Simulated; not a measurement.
# Al, 1 atoms: a single-point run with RPA energy on CPU cores

Aim: the ground state of Al in a cell of 1 atom at the typed geometry, followed by RPA energy, and what it costs in time.

Method: DFT, PBE, NC PseudoDojo, scalar-relativistic, in a development build.

### 1 The starting structure

The structure is cubic, space group Fm-3m (No. 225). Conventional cell: a = 4.046 Å, b = 4.046 Å, c = 4.046 Å, α = 90.00°, β = 90.00°, γ = 90.00°. Al (site symmetry m-3m) is surrounded by 12 Al at 2.86 Å.

Structure file:

```cif
data_structure
_symmetry_space_group_name_H-M 'P 1'
_symmetry_Int_Tables_number 1
_cell_length_a 2.8610
_cell_length_b 2.8610
_cell_length_c 2.8610
_cell_angle_alpha 60.000
_cell_angle_beta 60.000
_cell_angle_gamma 60.000
_cell_volume 16.56
loop_
_atom_site_label
_atom_site_type_symbol
_atom_site_fract_x
_atom_site_fract_y
_atom_site_fract_z
_atom_site_occupancy
Al1 Al 0.00000 0.00000 0.00000 1
```

### 2 Running it

File input.yaml:

```yaml
crystal:
  lattice:
    - [0, 2.023, 2.023]
    - [2.023, 0, 2.023]
    - [2.023, 2.023, 0]
  atoms:
    - { symbol: Al, position: [0, 0, 0] }
basis:
  ecutwfc: "560 eV"
  precision: f64
  ecutrho_ratio: 4
kpoints:
  mp_grid: { grid: [8, 8, 8], shift: [0, 0, 0] }
hamiltonian:
  xc: pbe
  pseudopotentials: { kind: nc, accuracy: standard }
scf:
  occupations: { method: fermi_dirac, width: "0.1 eV" }
  convergence: { dr2_threshold: "1e-8 eV" }
output:
  rpa_energy:
    n_bands: 60
    ecut_chi_ladder: ["150 eV", "175 eV", "200 eV"]
    long_wavelength: mesh_fit
```

The run is started by

```console
$ dft run input.yaml --threads 32 --backend cpu --pin auto --events-out ev
```

The file ev holds the program's event stream: a line an event, wall_s in seconds from launch. This is an excerpt: events on set-up of hardware, phases and memory, routine notices, empty fields, the tables of k points, levels and occupations and some bookkeeping fields are left out, and numbers are rounded. The stream was stored slimmed: long arrays are kept only as their count, sum of squares and largest size, and of events that repeat many times not all were kept.

ev:

```text
{"event":"step_started","wall_s":0.025,"data":{"kind":"scf"}}
{"event":"scf_started","wall_s":0.037,"data":{"index":0,"role":"production"}}
{"event":"scf_iter","wall_s":0.050,"data":{"iter":1,"output_side_evaluated":false,"harris_foulkes_ev":-63.086915,"e_count_term_ev":0.0,"delta":0.02203,"dr2_ev":0.07897,"dr2_onsite_gated":false,"dr2_pauli_tau_gated":false,"ethr_ev":0.00262,"mixer_reset":false}}
{"event":"scf_iter","wall_s":0.053,"data":{"iter":2,"output_side_evaluated":false,"harris_foulkes_ev":-63.071094,"e_count_term_ev":0.0,"abs_delta_harris_foulkes_plus_count_term_ev":0.01582,"delta":0.01055,"dr2_ev":0.01787,"dr2_onsite_gated":false,"dr2_pauli_tau_gated":false,"band_drift_ev":0.02962,"ethr_ev":0.00262,"mixer_reset":false}}
{"event":"scf_iter","wall_s":0.058,"data":{"iter":3,"output_side_evaluated":false,"harris_foulkes_ev":-63.066462,"e_count_term_ev":0.0,"abs_delta_harris_foulkes_plus_count_term_ev":0.004631,"delta":0.0001768,"dr2_ev":5.542e-06,"dr2_onsite_gated":false,"dr2_pauli_tau_gated":false,"band_drift_ev":0.02004,"ethr_ev":1.551e-07,"mixer_reset":false,"period2_ratio":1.994672}}
{"event":"scf_iter","wall_s":0.061,"data":{"iter":4,"output_side_evaluated":false,"harris_foulkes_ev":-63.066462,"e_count_term_ev":0.0,"abs_delta_harris_foulkes_plus_count_term_ev":8.756e-07,"delta":2.156e-05,"dr2_ev":6.367e-08,"dr2_onsite_gated":false,"dr2_pauli_tau_gated":false,"band_drift_ev":0.0004594,"ethr_ev":1.551e-07,"mixer_reset":false,"period2_ratio":0.992188}}
{"event":"scf_iter","wall_s":0.074,"data":{"iter":5,"free_energy_ev":-63.066462,"output_side_evaluated":true,"harris_foulkes_ev":-63.066462,"e_count_term_ev":0.0,"abs_delta_harris_foulkes_plus_count_term_ev":1.057e-08,"delta":1.512e-06,"dr2_ev":2.121e-10,"dr2_onsite_gated":false,"dr2_pauli_tau_gated":false,"band_drift_ev":2.008e-05,"ethr_ev":2.122e-09,"mixer_reset":false}}
{"event":"scf_done","wall_s":0.074,"data":{"n_iterations":5,"n_hpsi":5381,"n_hpsi_bands":2805,"free_energy_ev":-63.066462,"lagrangian_ev":-63.066462,"components":{"e_band":10.441979,"e_kinetic":23.218975,"e_local":6.277386,"e_nonlocal":10.230833,"e_hartree":0.103348,"e_xc":-29.456147,"e_vxc":-29.491913,"e_exx":0.0,"e_hubbard":0.0,"e_vhub":0.0,"e_paw":0.0,"e_vpaw":0.0,"e_vtau":0.0,"e_constraint_dc":0.0,"e_ewald":-73.428509,"e_disp":0.0,"e_smearing":-0.01235,"e_veff_alias":0.0,"e_penalty":0.0},"n_electrons":3.0,"fermi_energy_ev":7.859589,"magnetization_mub":0.0,"absolute_magnetization_mub":0.0,"missing_band_search":"by_band_table","post_processed":false,"stopped_at_budget":false,"ns_held":false,"mixing_algorithm":"MSR1","dielectric_reading":{"why":"too_few_readings"}}}
{"event":"nscf","wall_s":0.087,"data":{"n_k":29,"n_bands":65,"n_guard_bands":5,"n_alloc":29,"k_batch":1}}
{"event":"screening_qpoint","wall_s":0.863,"data":{"pass":"rpa_energy","iq":1,"n_done":0,"n_q":29}}
{"event":"screening_qpoint","wall_s":0.925,"data":{"pass":"rpa_energy","iq":2,"n_done":1,"n_q":29}}
{"event":"screening_qpoint","wall_s":1.055,"data":{"pass":"rpa_energy","iq":3,"n_done":2,"n_q":29}}
{"event":"screening_qpoint","wall_s":1.180,"data":{"pass":"rpa_energy","iq":4,"n_done":3,"n_q":29}}
{"event":"screening_qpoint","wall_s":1.308,"data":{"pass":"rpa_energy","iq":5,"n_done":4,"n_q":29}}
{"event":"screening_qpoint","wall_s":1.388,"data":{"pass":"rpa_energy","iq":6,"n_done":5,"n_q":29}}
{"event":"screening_qpoint","wall_s":1.504,"data":{"pass":"rpa_energy","iq":7,"n_done":6,"n_q":29}}
{"event":"screening_qpoint","wall_s":1.778,"data":{"pass":"rpa_energy","iq":8,"n_done":7,"n_q":29}}
{"event":"screening_qpoint","wall_s":2.052,"data":{"pass":"rpa_energy","iq":9,"n_done":8,"n_q":29}}
{"event":"screening_qpoint","wall_s":2.323,"data":{"pass":"rpa_energy","iq":10,"n_done":9,"n_q":29}}
{"event":"screening_qpoint","wall_s":2.589,"data":{"pass":"rpa_energy","iq":11,"n_done":10,"n_q":29}}
{"event":"screening_qpoint","wall_s":2.854,"data":{"pass":"rpa_energy","iq":12,"n_done":11,"n_q":29}}
{"event":"screening_qpoint","wall_s":3.018,"data":{"pass":"rpa_energy","iq":13,"n_done":12,"n_q":29}}
{"event":"screening_qpoint","wall_s":3.131,"data":{"pass":"rpa_energy","iq":14,"n_done":13,"n_q":29}}
{"event":"screening_qpoint","wall_s":3.399,"data":{"pass":"rpa_energy","iq":15,"n_done":14,"n_q":29}}
{"event":"screening_qpoint","wall_s":3.673,"data":{"pass":"rpa_energy","iq":16,"n_done":15,"n_q":29}}
{"event":"screening_qpoint","wall_s":3.942,"data":{"pass":"rpa_energy","iq":17,"n_done":16,"n_q":29}}
{"event":"screening_qpoint","wall_s":4.105,"data":{"pass":"rpa_energy","iq":18,"n_done":17,"n_q":29}}
{"event":"screening_qpoint","wall_s":4.221,"data":{"pass":"rpa_energy","iq":19,"n_done":18,"n_q":29}}
{"event":"screening_qpoint","wall_s":4.490,"data":{"pass":"rpa_energy","iq":20,"n_done":19,"n_q":29}}
{"event":"screening_qpoint","wall_s":4.645,"data":{"pass":"rpa_energy","iq":21,"n_done":20,"n_q":29}}
{"event":"screening_qpoint","wall_s":4.721,"data":{"pass":"rpa_energy","iq":22,"n_done":21,"n_q":29}}
{"event":"screening_qpoint","wall_s":4.985,"data":{"pass":"rpa_energy","iq":23,"n_done":22,"n_q":29}}
{"event":"screening_qpoint","wall_s":5.427,"data":{"pass":"rpa_energy","iq":24,"n_done":23,"n_q":29}}
{"event":"screening_qpoint","wall_s":5.674,"data":{"pass":"rpa_energy","iq":25,"n_done":24,"n_q":29}}
{"event":"screening_qpoint","wall_s":5.948,"data":{"pass":"rpa_energy","iq":26,"n_done":25,"n_q":29}}
{"event":"screening_qpoint","wall_s":6.391,"data":{"pass":"rpa_energy","iq":27,"n_done":26,"n_q":29}}
{"event":"screening_qpoint","wall_s":6.670,"data":{"pass":"rpa_energy","iq":28,"n_done":27,"n_q":29}}
{"event":"screening_qpoint","wall_s":6.832,"data":{"pass":"rpa_energy","iq":29,"n_done":28,"n_q":29}}
{"event":"rpa_energy","wall_s":6.950,"data":{"e_x_ev":-18.266095,"e_kinetic_ev":23.218968,"e_ion_electron_ev":16.508225,"e_hartree_ev":0.103349,"e_ion_ion_ev":-73.428509,"e_xc_own_core_ev":-29.456147,"e_xc_valence_only_ev":-21.80436,"e_exx_core_valence_xc_dropped_ev":-51.864062,"e_exx_core_valence_xc_semilocal_ev":-59.515849,"e_c_ev":-5.054507,"e_c_stderr_ev":0.0003231,"e_rpa_core_valence_xc_dropped_ev":-56.91857,"e_rpa_core_valence_xc_semilocal_ev":-64.570357,"rungs":[{"ecut_chi_ev":150.0,"mean_plane_waves":69.447266,"sphere_equivalent_cutoff_ev":150.538854,"e_c_ev":-4.965096},{"ecut_chi_ev":175.0,"mean_plane_waves":86.716797,"sphere_equivalent_cutoff_ev":174.561041,"e_c_ev":-4.983006},{"ecut_chi_ev":200.0,"mean_plane_waves":106.080078,"sphere_equivalent_cutoff_ev":199.664594,"e_c_ev":-4.99595}],"structure_factors":{"n":28,"first":[{"iq":1,"star_size":8,"wave_vector_fractional":[0.0,0.0,0.125],"wave_vector_cartesian_inv_ang":[0.194117,0.194117,-0.194117],"wavenumber_inv_ang":0.336221,"independent_particle_structure_factor":0.139979,"truncated_independent_particle_structure_factor":0.139952,"independent_particle_sum_rule_error":-6.3e-05,"frequency_nodes_ev":[0.0,0.629198,1.315,2.404386,4.503051,8.536666,16.237373,30.912225,58.871866,112.197658,214.366005,413.684524,831.391145,2009.300573],"frequency_weights_ev":[0.314159,0.633467,0.798748,1.479621,2.863681,5.480407,10.449802,19.908584,37.938815,72.437189,139.39245,276.645053,619.514685,2270.235589],"dielectric_head":[40.467839,32.313897,24.025693,15.893581,8.320042,3.704444,1.837607,1.241723,1.068252,1.019108,1.005292,1.001429,1.000355,1.000061],"by_rung":[{"rpa_structure_factor":0.02583,"inverse_dielectric_head":[0.02487,0.03111,0.04184,0.06325,0.120738,0.270763,0.544939,0.805638,0.936168,0.981258,0.994736,0.998573,0.999645,0.999939]},{"rpa_structure_factor":0.02583,"inverse_dielectric_head":[0.02487,0.03111,0.04184,0.06325,0.120739,0.270764,0.544939,0.805638,0.936168,0.981258,0.994736,0.998573,0.999645,0.999939]},{"rpa_structure_factor":0.02583,"inverse_dielectric_head":[0.02487,0.03111,0.04184,0.06325,0.120739,0.270764,0.544939,0.805638,0.936168,0.981258,0.994736,0.998573,0.999645,0.999939]}]}]},"n_stars_without_structure_factor":0,"electron_density_inv_ang3":0.181177,"n_bands":60,"n_bands_solved":65,"multiplets_cut":[{"spin":"up","ik":0,"bands_in_whole_multiplets":59,"multiplet_ends_at":61},{"spin":"up","ik":1,"bands_in_whole_multiplets":59,"multiplet_ends_at":61}],"thermal_filling":{"temperature_ev":0.1,"electrons":[3.0],"gamma_intraband_ev":-0.03522,"e_smearing_ev":-0.01235},"kmesh":[8,8,8],"kmesh_half_shift":[0,0,0],"n_q_irreducible":29,"screening_pairs":[6300,14848],"long_wavelength_term":{"energy_ev":0.01434,"mesh_fit":{"n_stars":4,"longest_wavenumber_inv_ang":0.643814}},"frequency_nodes":{"min_count":14,"max_count":14,"response_reach_ev":657.192942},"long_wavelength":"mesh_fit","exchange_singularity":"gygi_baldereschi","response_sphere":"centred_on_transfer","band_sum":"completed","frequency_rule":{"kind":"matsubara"},"screening_pair_density":{"ecutfock_ratio":4,"fft_box":[18,18,18]},"exchange_pair_density":{"ecutfock_ratio":4,"fft_box":[25,25,25]}}}
{"event":"finished","wall_s":6.951,"data":{"n_iterations":5,"converged":true,"free_energy_ev":-63.066462,"memory":{"peak_rss_gib":0.748535}}}
{"event":"step_finished","wall_s":6.955,"data":{"kind":"scf"}}
```

Wall time 58 s (32 threads of Arm Neoverse V2 (Grace), shared host); peak memory 0.79 GiB. The event stream spans 7 s; the rest of the wall time lies outside it (start-up, file handling, exit). 

### 3 Derived from the events

Residual in the first SCF:

(pass, log10 dr2): (1, -1.1), (2, -1.7), (3, -5.3), (4, -7.2), (5, -9.7)

Time by stage:

| stage | seconds | share (%) |
| --- | --- | --- |
| start-up | 0.037 | 1 |
| first SCF | 0.037 | 1 |
| all after it | 6.9 | 99 |

RPA correlation energy by cutoff of the response:

| cutoff (eV) | mean plane waves | Ec (eV) |
| --- | --- | --- |
| 150 | 69 | -4.9651 |
| 175 | 87 | -4.9830 |
| 200 | 106 | -4.9959 |

### 4 Outcome

| quantity | value |
| --- | --- |
| time per pass of the first SCF | 0.0074 s |
| free energy | -63.0665 eV (-63.0665 eV/atom) |
| electrons solved for | 3 |
| SCF passes in all | 5 |
| RPA correlation energy | -5.055 eV (-5.055 eV/atom) |
| exact exchange | -18.266 eV |
| wall time | 58 s (32 threads of Arm Neoverse V2 (Grace), shared host) |

**Reading.** Of the time up to the last event, 99 % went to the work after the first SCF (RPA energy). The reported correlation energy lies 0.059 eV from that at the highest cutoff, which shows how much the extrapolation supplies.
